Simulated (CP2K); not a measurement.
**AlSi2NH8O (SMILES [NH2][AlH][O][SiH2][SiH3]): a chain of runs**

Wanted: a geometry optimisation (GFN2-xTB), then a short trajectory (GFN2-xTB) of AlSi2NH8O. 

The calculation is run with CP2K 2026.2.

3 further runs of the same task are left out: 2 that didn't finish, 1 set aside as unsound or not needed.

**1. Starting point**

AlSi2NH8O has 13 atoms, charge 0, and is taken as a singlet. As SMILES, `[NH2][AlH][O][SiH2][SiH3]`. Geometry: a rough force-field guess. This is one conformer, not always the lowest. The run starts from this shape.

Bond lengths: N1–Al2 1.854 Å, Al2–O3 1.824 Å, O3–Si4 1.688 Å, Si4–Si5 2.257 Å, N1–H6 1.083 Å, N1–H7 1.033 Å, Al2–H8 1.568 Å, Si4–H9 1.499 Å, Si4–H10 1.396 Å, Si5–H11 1.501 Å, Si5–H12 1.502 Å, Si5–H13 1.483 Å. Some angles: N1–Al2–O3 119.7°, Al2–O3–Si4 110.9°, O3–Si4–Si5 109.9°, N1–Al2–H8 121.2°, O3–Al2–H8 119.1°, Al2–N1–H6 109.8°, Al2–N1–H7 110.6°, O3–Si4–H9 108.2°, O3–Si4–H10 112.5°, Si5–Si4–H9 107.0°.

**2. A structure relaxation at GFN2-xTB (run 1)**

molecule.inp reads:

```
&GLOBAL
 PROJECT molecule
 RUN_TYPE GEO_OPT
 PRINT_LEVEL LOW
&END GLOBAL

# ionic moves
&MOTION
 &GEO_OPT
  OPTIMIZER LBFGS
  MAX_ITER 100
  MAX_FORCE 4.5E-04
  RMS_FORCE 3.0E-04
 &END GEO_OPT
 &PRINT
  &TRAJECTORY
   &EACH
    GEO_OPT 1
   &END EACH
  &END TRAJECTORY
  &FORCES ON
   &EACH
    GEO_OPT 1
   &END EACH
  &END FORCES
  &RESTART OFF
  &END RESTART
  &RESTART_HISTORY OFF
  &END RESTART_HISTORY
 &END PRINT
&END MOTION

&FORCE_EVAL
 METHOD QS
 &DFT
  CHARGE 0
  MULTIPLICITY 1
  # Quickstep
  &QS
   METHOD XTB
   EPS_DEFAULT 1.0E-10
   &XTB
    GFN_TYPE TBLITE
    &TBLITE
     METHOD GFN2
    &END TBLITE
    CHECK_ATOMIC_CHARGES F
   &END XTB
  &END QS
  # isolated system
  &POISSON
   PERIODIC NONE
   POISSON_SOLVER ANALYTIC
  &END POISSON
  # SCF settings
  &SCF
   SCF_GUESS ATOMIC
   EPS_SCF 1.0E-06
   MAX_SCF 150
   ADDED_MOS 4
   &DIAGONALIZATION
    ALGORITHM STANDARD
   &END DIAGONALIZATION
   &MIXING
    METHOD DIRECT_P_MIXING
    ALPHA 0.4
   &END MIXING
   &SMEAR ON
    METHOD FERMI_DIRAC
    ELECTRONIC_TEMPERATURE [K] 300
   &END SMEAR
  &END SCF
  &PRINT
   &MOMENTS
    PERIODIC F
    REFERENCE COM
    MAX_MOMENT 1
   &END MOMENTS
   &MULLIKEN OFF
   &END MULLIKEN
   &HIRSHFELD OFF
   &END HIRSHFELD
  &END PRINT
 &END DFT
 &SUBSYS
  # box in angstrom
  &CELL
   ABC [angstrom] 15.5 17.3 18.1
   PERIODIC NONE
  &END CELL
  &COORD
   N      6.038150     8.820700    11.082350
   Al     7.184050     7.546700    10.375350
   O      8.672050     8.075300     9.463050
   Si     8.342850     8.232000     7.814450
   Si     7.298350    10.193800     7.422250
   H      6.419250     9.813100    10.873550
   H      6.005450     8.748600    12.111850
   H      6.901350     6.014200    10.550250
   H      7.391250     7.142300     7.421050
   H      9.494550     8.156700     7.029250
   H      6.029150    10.280600     8.219450
   H      8.218750    11.285800     7.888450
   H      6.963650    10.366200     5.988150
  &END COORD
 &END SUBSYS
&END FORCE_EVAL
```

Run with:

```
$ OMP_NUM_THREADS=1 cp2k.psmp molecule.inp > molecule.out
```

Log:

```text
CP2K| version string:                                       CP2K version 2026.2
[...]
 GLOBAL| Method name                                                        CP2K
[...]
 GLOBAL| Run type                                                        GEO_OPT
[...]
                             - Atoms:                                         13
[...]
                             - Spherical basis functions:                     43
[...]
 Number of electrons:                                                         30
[...]
  *** SCF run converged in    19 steps ***
[...]
 ENERGY| Total FORCE_EVAL ( QS ) energy [hartree]            -15.685164158185973
[...]
 OPT| Step number                                                              1
[...]
 OPT| Total energy [hartree]                                      -15.6963058743
[...]
 OPT| Step number                                                             77
[...]
 OPT| Total energy [hartree]                                      -15.7299296480
[...]
 OPT| Step number                                                             78
[...]
 OPT| Total energy [hartree]                                      -15.7299310430
[...]
 ***                    GEOMETRY OPTIMIZATION COMPLETED                      ***
[...]
  *** SCF run converged in     3 steps ***
[...]
  Fermi energy:                                                -0.25276194261658
[...]
 TB_DIPOLE| Moment [Debye]         -0.40883254       1.22688350       0.03480438
 TB_DIPOLE| Derivative [a.u.]       0.00000000       0.00000000       0.00000000
 ENERGY| Total FORCE_EVAL ( QS ) energy [hartree]            -15.729931042992281
[...]
```

Run time: 4.5 s. Hardware: 1 thread of Arm Neoverse V1, shared host.

Steps, from the record of the run:

```tsv
step	energy from the first frame kept (eV)	largest force (eV/Å)
1	0.0000	1.6348
5	-0.3552	0.7410
9	-0.5503	0.8572
13	-0.6542	0.6127
17	-0.7808	0.3530
21	-0.8331	0.2588
25	-0.8781	0.1776
29	-0.8866	0.1069
33	-0.8923	0.0613
37	-0.8955	0.0562
41	-0.8975	0.1047
45	-0.9005	0.0459
49	-0.9038	0.0378
53	-0.9065	0.0960
57	-0.9095	0.0724
61	-0.9113	0.0744
65	-0.9126	0.0983
69	-0.9136	0.0868
73	-0.9145	0.0706
77	-0.9149	0.0281
79	-0.9150	0.0147
```

After the run. Bond lengths: N1–Al2 1.778 Å, Al2–O3 1.673 Å, O3–Si4 1.640 Å, Si4–Si5 2.304 Å, N1–H6 1.013 Å, N1–H7 1.010 Å, Al2–H8 1.516 Å, Si4–H9 1.471 Å, Si4–H10 1.472 Å, Si5–H11 1.470 Å, Si5–H12 1.470 Å, Si5–H13 1.468 Å. Some angles: N1–Al2–O3 122.8°, Al2–O3–Si4 177.7°, O3–Si4–Si5 107.6°, N1–Al2–H8 122.1°, O3–Al2–H8 115.1°, Al2–N1–H6 126.5°, Al2–N1–H7 125.3°, O3–Si4–H9 105.2°, O3–Si4–H10 105.3°, Si5–Si4–H9 115.7°.

**3. A short trajectory at GFN2-xTB (LANGEVIN dynamics) (run 2)**

calc.inp reads:

```
&global
   project_name calc
   run_type MD
   print_level LOW
   seed 6141
&end global

&motion
   &md
      ensemble LANGEVIN
      steps 80
      timestep 0.25
      temperature 100
      &langevin
         gamma 0.01
      &end langevin
   &end md
   &print
      &trajectory
         &each
            md 1
         &end each
      &end trajectory
      &forces ON
         &each
            md 1
         &end each
      &end forces
      &restart OFF
      &end restart
      &restart_history OFF
      &end restart_history
   &end print
&end motion

&force_eval
   method Quickstep
   &dft
      &qs
         method XTB
         eps_default 1.0E-10
         &xtb
            gfn_type TBLITE
            &tblite
               method GFN2
            &end tblite
            check_atomic_charges F
         &end xtb
      &end qs
      &poisson
         periodic NONE
         poisson_solver ANALYTIC
      &end poisson
      &scf
         scf_guess ATOMIC
         eps_scf 1.0E-06
         max_scf 150
         added_mos 4
         &diagonalization
            algorithm STANDARD
         &end diagonalization
         &mixing
            method DIRECT_P_MIXING
            alpha 0.4
         &end mixing
         &smear ON
            method FERMI_DIRAC
            electronic_temperature [K] 300
         &end smear
      &end scf
      &print
         &moments
            periodic F
            reference COM
            max_moment 1
         &end moments
         &mulliken OFF
         &end mulliken
         &hirshfeld OFF
         &end hirshfeld
      &end print
   &end dft
   &subsys
      &cell
         abc 15.6 17.4 19
         periodic NONE
      &end cell
      &coord
         N      6.340980     8.659584    12.030086
         Al     7.122928     7.449156    10.988774
         O      7.651964     7.792222     9.439088
         Si     8.136794     8.184274     7.922386
         Si     7.343296    10.297460     7.462028
         H      6.091199     9.606438    11.770618
         H      6.053119     8.507662    12.986684
         H      7.352648     6.022400    11.445650
         H      7.621076     7.108430     7.061472
         H      9.603483     8.066042     7.940258
         H      5.996517    10.574028     7.982156
         H      8.187038    11.377600     7.993708
         H      7.271062    10.525854     6.013316
      &end coord
   &end subsys
&end force_eval
```

Run with:

```
$ OMP_NUM_THREADS=1 cp2k.psmp -i calc.inp -o calc.out
```

Log:

```text
CP2K| version string:                                       CP2K version 2026.2
[...]
 GLOBAL| Method name                                                        CP2K
[...]
 GLOBAL| Run type                                                             MD
[...]
                             - Atoms:                                         13
[...]
                             - Spherical basis functions:                     43
[...]
 Number of electrons:                                                         30
[...]
  *** SCF run converged in    23 steps ***
[...]
 ENERGY| Total FORCE_EVAL ( QS ) energy [hartree]            -15.729931043002862
[...]
 MD| Step number                                                               1
[...]
  *** SCF run converged in    11 steps ***
[...]
  Fermi energy:                                                -0.25536757749704
[...]
 TB_DIPOLE| Moment [Debye]         -0.54703902       1.37150456      -0.13345630
 TB_DIPOLE| Derivative [a.u.]       0.00005483       0.00013664      -0.00015682
 ENERGY| Total FORCE_EVAL ( QS ) energy [hartree]            -15.726632530340011
[...]
 MD| Temperature [K]                              62.251340            64.216363
[...]
```

Wall time 4.2 s (1 thread of Arm Neoverse V1, shared host).

Steps, from the record of the run:

```tsv
step	potential energy change (eV)	largest force (eV/Å)	temperature (K)
0	0.0000	0.0147	100
4	0.0114	0.4894	91
8	0.0344	0.8317	69
12	0.0515	0.8444	63
16	0.0590	0.7761	54
20	0.0580	0.7931	60
24	0.0533	0.7481	59
28	0.0476	0.6799	61
32	0.0427	0.6884	71
36	0.0417	0.6665	72
40	0.0478	0.8386	67
44	0.0609	0.9729	61
48	0.0746	1.0403	58
52	0.0832	1.0659	50
56	0.0821	1.0644	51
60	0.0774	0.9090	60
64	0.0758	0.7152	70
68	0.0810	0.5899	64
72	0.0879	0.6865	60
76	0.0902	0.6729	60
80	0.0898	0.7098	62
```

**4. What came out**

| quantity | value |
| --- | --- |
| run 1, GFN2-xTB: total energy at the end | -15.72993 Eh |
| run 1, GFN2-xTB: dipole moment (from atomic charges alone) | 1.29 D |
| run 2, GFN2-xTB: potential energy of the last frame | -15.72663 Eh |

The dipole (run 1, GFN2-xTB) comes from point charges on the atoms alone, without atomic dipoles, so it is partial. The optimisation (run 1, GFN2-xTB) took 78 steps and changed the energy by -1.218 eV. The run spans only 20 fs, so it is not equilibrated: the temperature averages 60 K over its second half, against 100 K at the start, as kinetic energy flows into the vibrations of a start near a minimum.
